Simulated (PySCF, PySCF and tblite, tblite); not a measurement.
# C11H15N: conformers and averaged spectra

Which conformers does C11H15N (`CN1CCCCc2ccccc21`) populate, and what do their averaged NMR parameters look like?

Computed with tblite 0.8.0 (tight binding) and PySCF 2.14.0 (DFT, with response routines of our own); each step states its level. Atoms count from 0 throughout.

### 1 The molecule as given

27 atoms, charge 0, multiplicity 1; geometry from: MMFF94s geometry.

Bonds of the start (Å): C0–H12 1.11, C0–H13 1.09, C0–H14 1.09, C0–N1 1.46, C10–C11 1.41, C10–H26 1.09, C2–C3 1.53, C2–H15 1.11, C2–H16 1.11, C3–C4 1.54, C3–H17 1.09, C3–H18 1.09, C4–C5 1.51, C4–H19 1.10, C4–H20 1.10, C5–C6 1.51, C5–H21 1.10, C5–H22 1.09, C6–C11 1.41, C6–C7 1.41, C7–C8 1.39, C7–H23 1.10, C8–C9 1.38, C8–H24 1.08 and more.

### 2 GFN2-xTB relaxation, conformer 1

The job: settings as JSON, then the geometry in Å.

```
{"job": {"xc": "GFN2-xTB", "basis": "xTB", "kind": "relax"}, "charge": 0, "multiplicity": 1}
C      0.322000     2.675800     0.595600
N     -0.186300     1.353400     0.239000
C     -1.630300     1.209300     0.151500
C     -2.097200     0.138900    -0.833200
C     -2.049600    -1.274000    -0.215200
C     -0.938000    -1.481300     0.793000
C      0.414100    -1.044900     0.269500
C      1.381200    -2.049800     0.043200
C      2.659200    -1.740700    -0.401600
C      2.983300    -0.411300    -0.610200
C      2.034800     0.589700    -0.388800
C      0.723500     0.310300     0.058100
H     -0.483800     3.291400     1.054200
H      1.125000     2.626000     1.333200
H      0.665800     3.213100    -0.293800
H     -2.075700     1.065000     1.156400
H     -2.046200     2.167100    -0.216400
H     -3.131200     0.327100    -1.133100
H     -1.495000     0.169500    -1.735600
H     -1.952400    -1.999400    -1.031700
H     -3.008300    -1.477200     0.276100
H     -1.144000    -0.945400     1.732900
H     -0.908700    -2.533800     1.088700
H      1.118600    -3.106600     0.208000
H      3.385100    -2.517800    -0.575000
H      3.971400    -0.145800    -0.958100
H      2.342800     1.617800    -0.594600
```

The run is started by

```console
$ OMP_NUM_THREADS=1 python ens_run.py task.json out
```

One launch serves the whole session.

Log:

```text
step      E/eV     max force
  0    -928.58810    1.029
  1    -928.64137    0.479
  2    -928.65960    0.281
  3    -928.68233    0.281
  4    -928.69674    0.248
  5    -928.70465    0.185
  6    -928.71146    0.159
  7    -928.71651    0.138
  8    -928.71949    0.125
  9    -928.72158    0.100
 10    -928.72372    0.108
 11    -928.72608    0.127
 12    -928.72860    0.137
 13    -928.73148    0.144
 14    -928.73504    0.151
 15    -928.73942    0.170
 16    -928.74429    0.185
 17    -928.74903    0.213
 18    -928.75344    0.185
 19    -928.75736    0.139
 20    -928.76054    0.130
 21    -928.76348    0.139
 22    -928.76639    0.128
 23    -928.76920    0.097
 24    -928.77157    0.087
 25    -928.77345    0.098
 26    -928.77526    0.095
 27    -928.77743    0.117
 28    -928.77991    0.112
 29    -928.78230    0.109
 30    -928.78434    0.089
 31    -928.78600    0.108
 32    -928.78740    0.078
 33    -928.78862    0.080
 34    -928.78989    0.072
 35    -928.79105    0.070
 36    -928.79251    0.094
 37    -928.79386    0.097
 38    -928.79498    0.073
 39    -928.79586    0.072
 40    -928.79661    0.057
 41    -928.79727    0.054
 42    -928.79785    0.061
 43    -928.79843    0.051
 44    -928.79907    0.061
 45    -928.79974    0.064
 46    -928.80033    0.048
 47    -928.80084    0.046
 48    -928.80136    0.049
 49    -928.80198    0.059
 50    -928.80270    0.073
 51    -928.80350    0.076
 52    -928.80441    0.063
 53    -928.80554    0.061
 54    -928.80687    0.068
 55    -928.80812    0.067
 56    -928.80912    0.058
 57    -928.80998    0.063
 58    -928.81085    0.072
 59    -928.81165    0.054
 60    -928.81225    0.049
 61    -928.81265    0.041
 62    -928.81298    0.041
 63    -928.81333    0.048
 64    -928.81373    0.049
 65    -928.81413    0.038
 66    -928.81413    0.038
 67    -928.81434    0.034
 68    -928.81467    0.030
 69    -928.81478    0.028
 70    -928.81500    0.026
 71    -928.81516    0.030
 72    -928.81534    0.028
 73    -928.81554    0.028
 74    -928.81577    0.030
 75    -928.81598    0.025
 76    -928.81615    0.022
 77    -928.81629    0.024
 78    -928.81645    0.026
 79    -928.81660    0.022
 80    -928.81671    0.018
 81    -928.81680    0.018
 82    -928.81688    0.019
 83    -928.81696    0.016
 84    -928.81704    0.017
 85    -928.81710    0.023
 86    -928.81716    0.024
 87    -928.81723    0.019
 88    -928.81729    0.014
 89    -928.81734    0.018
 90    -928.81738    0.020
 91    -928.81743    0.018
 92    -928.81747    0.016
 93    -928.81753    0.017
 94    -928.81758    0.019
 95    -928.81764    0.018
 96    -928.81769    0.013
 97    -928.81774    0.011
 98    -928.81777    0.013
 99    -928.81781    0.014
100    -928.81785    0.014
101    -928.81789    0.016
102    -928.81794    0.014
103    -928.81799    0.014
104    -928.81803    0.011
105    -928.81806    0.011
106    -928.81808    0.011
107    -928.81810    0.010
108    -928.81813    0.011
109    -928.81815    0.011
110    -928.81817    0.011
111    -928.81818    0.009
112    -928.81820    0.008
113    -928.81822    0.008
114    -928.81824    0.011
115    -928.81826    0.012
116    -928.81828    0.010
117    -928.81830    0.009
118    -928.81832    0.009
119    -928.81833    0.007
120    -928.81835    0.007
121    -928.81836    0.007
122    -928.81837    0.007
123    -928.81838    0.008
124    -928.81839    0.009
125    -928.81841    0.011
126    -928.81844    0.010
127    -928.81846    0.010
128    -928.81848    0.013
129    -928.81850    0.013
130    -928.81852    0.009
131    -928.81854    0.005
132    -928.81854    0.005
133    -928.81855    0.005
134    -928.81855    0.005
135    -928.81855    0.003
```

The energy fell by 0.230 eV, and the atoms moved 0.28 Å (root mean square).

### 3 GFN2-xTB relaxation, conformer 2

The job: settings as JSON, then the geometry in Å.

```
{"job": {"xc": "GFN2-xTB", "basis": "xTB", "kind": "relax"}, "charge": 0, "multiplicity": 1}
C      0.305500     2.505400    -0.879400
N     -0.149700     1.261600    -0.293100
C     -1.307000     1.286200     0.593800
C     -2.433700     0.403700     0.059400
C     -2.117100    -1.094100     0.190900
C     -0.951300    -1.528000    -0.697400
C      0.411400    -1.114300    -0.172000
C      1.357500    -2.122200     0.120100
C      2.650700    -1.811400     0.519100
C      3.015000    -0.477700     0.635800
C      2.091000     0.530100     0.349200
C      0.772100     0.236200    -0.040900
H     -0.562200     3.048800    -1.293100
H      0.771700     3.156400    -0.134900
H      0.999700     2.341300    -1.695900
H     -1.050800     1.023700     1.633500
H     -1.704200     2.318200     0.644500
H     -3.342300     0.593000     0.649000
H     -2.662700     0.651300    -0.969000
H     -3.002600    -1.647400    -0.124700
H     -1.933800    -1.352200     1.235700
H     -0.986100    -2.618300    -0.779800
H     -1.057000    -1.138300    -1.704500
H      1.072500    -3.181700     0.009700
H      3.361700    -2.593000     0.735800
H      4.017300    -0.217600     0.948100
H      2.414500     1.567000     0.472400
```

Log:

```text
step      E/eV     max force
  0    -928.65426    1.017
  1    -928.71340    0.441
  2    -928.73327    0.331
  3    -928.75403    0.253
  4    -928.76357    0.224
  5    -928.77082    0.172
  6    -928.77630    0.153
  7    -928.78004    0.137
  8    -928.78235    0.112
  9    -928.78441    0.094
 10    -928.78647    0.089
 11    -928.78833    0.105
 12    -928.78994    0.105
 13    -928.79152    0.087
 14    -928.79325    0.096
 15    -928.79513    0.093
 16    -928.79697    0.094
 17    -928.79857    0.088
 18    -928.79988    0.076
 19    -928.80094    0.077
 20    -928.80183    0.066
 21    -928.80269    0.054
 22    -928.80349    0.055
 23    -928.80411    0.058
 24    -928.80460    0.062
 25    -928.80511    0.049
 26    -928.80574    0.059
 27    -928.80643    0.055
 28    -928.80711    0.075
 29    -928.80780    0.086
 30    -928.80858    0.073
 31    -928.80939    0.053
 32    -928.81002    0.048
 33    -928.81039    0.044
 34    -928.81065    0.039
 35    -928.81065    0.039
 36    -928.81077    0.032
 37    -928.81108    0.023
 38    -928.81117    0.025
 39    -928.81132    0.019
 40    -928.81140    0.016
 41    -928.81145    0.013
 42    -928.81149    0.012
 43    -928.81152    0.011
 44    -928.81155    0.011
 45    -928.81158    0.012
 46    -928.81160    0.010
 47    -928.81163    0.010
 48    -928.81166    0.010
 49    -928.81168    0.010
 50    -928.81170    0.009
 51    -928.81172    0.008
 52    -928.81174    0.009
 53    -928.81176    0.008
 54    -928.81178    0.008
 55    -928.81179    0.008
 56    -928.81180    0.008
 57    -928.81181    0.007
 58    -928.81182    0.007
 59    -928.81183    0.007
 60    -928.81184    0.007
 61    -928.81185    0.008
 62    -928.81186    0.008
 63    -928.81187    0.008
 64    -928.81188    0.007
 65    -928.81190    0.007
 66    -928.81191    0.006
 67    -928.81192    0.006
 68    -928.81192    0.006
 69    -928.81193    0.006
 70    -928.81194    0.004
```

The energy fell by 0.158 eV, and the atoms moved 0.10 Å (root mean square).

### 4 Shieldings, conformer 1: PBE0/6-31G*

The job: settings as JSON, then the geometry in Å.

```
{"job": {"xc": "PBE0", "basis": "6-31G*", "kind": "nmr", "pop": true}, "charge": 0, "multiplicity": 1}
C      0.244431     2.583259     0.799899
N     -0.219433     1.249803     0.510623
C     -1.569270     1.235794    -0.039495
C     -1.896321     0.021473    -0.902052
C     -2.059732    -1.261616    -0.089969
C     -0.918164    -1.427125     0.917568
C      0.403907    -1.066682     0.307180
C      1.325663    -2.034080    -0.044719
C      2.566849    -1.689992    -0.556823
C      2.886867    -0.354499    -0.711891
C      1.969876     0.628010    -0.383690
C      0.711508     0.291923     0.114738
H     -0.501904     3.078925     1.423923
H      1.177673     2.530765     1.357537
H      0.396530     3.197846    -0.099898
H     -2.288727     1.309210     0.787538
H     -1.695233     2.133696    -0.664473
H     -2.821858     0.225485    -1.445174
H     -1.101742    -0.110165    -1.639790
H     -2.074103    -2.111583    -0.775414
H     -3.012944    -1.245712     0.442936
H     -1.092778    -0.763214     1.767461
H     -0.896800    -2.454719     1.284017
H      1.076953    -3.075785     0.104213
H      3.278346    -2.458007    -0.820853
H      3.854371    -0.070078    -1.100378
H      2.236138     1.663493    -0.530852
```

Log:

```text
coarse grid: 22312 points
cycle   1  E = -482.4047970154  dE =  2.037e+00  |g| = 4.860e-01  |ddm| = 4.997e+00
cycle   2  E = -482.4056926484  dE = -8.956e-04  |g| = 4.997e-01  |ddm| = 1.192e+00
cycle   3  E = -482.4727332039  dE = -6.704e-02  |g| = 6.142e-02  |ddm| = 6.423e-01
cycle   4  E = -482.4731688675  dE = -4.357e-04  |g| = 4.604e-02  |ddm| = 1.192e-01
cycle   5  E = -482.4737230555  dE = -5.542e-04  |g| = 9.258e-03  |ddm| = 6.159e-02
cycle   6  E = -482.4737420762  dE = -1.902e-05  |g| = 3.391e-03  |ddm| = 1.402e-02
cycle   7  E = -482.4737448757  dE = -2.799e-06  |g| = 7.103e-04  |ddm| = 3.783e-03
final grid: 214864 points
cycle   8  E = -482.3686060752  dE = -8.251e-05  |g| = 1.039e-02  |ddm| = 5.225e-02
cycle   9  E = -482.3686048902  dE =  1.185e-06  |g| = 1.084e-02  |ddm| = 2.443e-02
cycle  10  E = -482.3686360172  dE = -3.113e-05  |g| = 1.165e-03  |ddm| = 1.304e-02
cycle  11  E = -482.3686362975  dE = -2.802e-07  |g| = 5.019e-04  |ddm| = 1.931e-03
cycle  12  E = -482.3686363588  dE = -6.134e-08  |g| = 1.057e-04  |ddm| = 6.160e-04
cycle  13  E = -482.3686363611  dE = -2.274e-09  |g| = 5.523e-05  |ddm| = 1.784e-04
cycle  14  E = -482.3686363619  dE = -8.060e-10  |g| = 1.194e-05  |ddm| = 7.481e-05
converged SCF energy = -482.3686363619

GIAO shielding tensors (ppm)
atom      isotropic    diamagn.    paramagn.     s11        s22        s33       span
  0 C      155.515     247.419     -91.904    132.455    143.474    190.617     58.162
  1 N      215.995     322.309    -106.314    169.933    231.598    246.454     76.522
  2 C      144.120     242.471     -98.352    125.579    135.627    171.153     45.574
  3 C      171.139     245.616     -74.477    162.111    172.682    178.625     16.514
  4 C      170.187     243.208     -73.021    164.702    171.535    174.324      9.623
  5 C      164.080     250.481     -86.401    150.300    165.569    176.371     26.071
  6 C       70.777     252.897    -182.120     -6.929     40.466    178.794    185.723
  7 C       73.608     260.643    -187.035    -18.225     69.623    169.426    187.651
  8 C       81.844     256.833    -174.989    -10.086     70.280    185.337    195.423
  9 C       74.872     256.962    -182.090    -21.275     62.527    183.365    204.640
 10 C       85.203     262.435    -177.232      0.328     69.843    185.437    185.109
 11 C       55.719     250.915    -195.196    -22.795     39.471    150.479    173.274
 12 H       29.555      30.230      -0.675     24.590     28.010     36.065     11.475
 13 H       29.594      30.360      -0.766     25.250     27.586     35.945     10.695
 14 H       29.577      30.710      -1.133     25.283     27.482     35.966     10.683
 15 H       28.805      31.368      -2.563     25.214     27.302     33.898      8.684
 16 H       29.505      31.168      -1.664     23.866     29.916     34.732     10.867
 17 H       30.830      30.468       0.362     24.910     29.372     38.208     13.298
 18 H       30.580      31.261      -0.681     27.661     31.023     33.056      5.395
 19 H       30.735      30.329       0.407     26.053     28.823     37.329     11.276
 20 H       30.690      30.417       0.273     26.364     28.351     37.355     10.991
 21 H       29.087      32.540      -3.453     25.991     28.770     32.500      6.509
 22 H       29.845      31.653      -1.808     24.701     28.714     36.120     11.419
 23 H       25.256      31.114      -5.857     20.933     24.886     29.949      9.016
 24 H       25.506      27.145      -1.639     21.784     26.816     27.919      6.136
 25 H       25.149      27.550      -2.401     21.317     26.105     28.026      6.709
 26 H       25.699      32.966      -7.267     20.588     25.078     31.431     10.842
```

Run time: 72 s. Hardware: 1 thread of Arm Neoverse V1, shared host; peak memory 1 GiB.

This run: HOMO -5.27 eV, LUMO 0.56 eV; dipole 1.36 D.

Orbitals, density, ELF and potential are computed afterwards from the orbital file.

Frontier orbitals at PBE0/6-31G*, with the share of their density that lies nearest to each atom:

```csv
orbital,energy (eV),lies on
HOMO,-5.27,"N1 36 %; C6, C8 about 11 % each; C10, C11 about 8 % each"
LUMO,0.56,"C6, C9 about 22 % each; C7, C10 about 15 % each"
```

ELF in a plane through or near 8 of the atoms.

Values, 10 rows by 14 columns:
```
0.00 0.00 0.00 0.00 0.00 0.00 0.00 0.00 0.00 0.00 0.00 0.00 0.00 0.00
0.00 0.00 0.00 0.00 0.00 0.00 0.00 0.00 0.00 0.00 0.00 0.00 0.00 0.00
0.00 0.00 0.00 0.02 0.66 0.14 0.05 0.03 0.07 0.95 0.29 0.00 0.00 0.00
0.00 0.00 0.00 0.31 1.00 0.70 0.89 0.37 0.33 0.97 0.13 0.22 0.03 0.00
0.00 0.00 0.00 0.01 0.02 0.09 0.24 0.57 0.71 0.75 0.60 0.89 0.41 0.00
0.00 0.00 0.00 0.85 1.00 0.49 0.50 0.34 0.48 0.20 0.81 0.12 0.00 0.00
0.00 0.00 0.00 0.05 0.22 0.19 0.44 0.29 0.70 0.73 0.51 0.32 0.00 0.00
0.00 0.00 0.00 0.00 0.21 0.78 0.21 0.49 0.32 0.28 0.01 0.01 0.00 0.00
0.00 0.00 0.00 0.00 0.01 0.07 0.24 0.06 0.00 0.00 0.00 0.00 0.00 0.00
0.00 0.00 0.00 0.00 0.00 0.00 0.00 0.00 0.00 0.00 0.00 0.00 0.00 0.00
```
The map spans 13.3 Å across and 11.4 Å up, centred on the molecule. Atoms in the plane (x, y in Å): C0 (-0.8, -2.5), N1 (-0.7, -1.1), C6 (0.7, 0.8), C7 (2.0, 1.4), C11 (0.5, -0.5), H15 (-2.7, -0.4), H20 (-2.4, 2.3), H23 (2.1, 2.4).

On the surface of density 0.002 e/bohr³ the electrostatic potential runs from -1.04 V near C8 to 0.65 V near H12.

(Continued in part 2 of 2.)
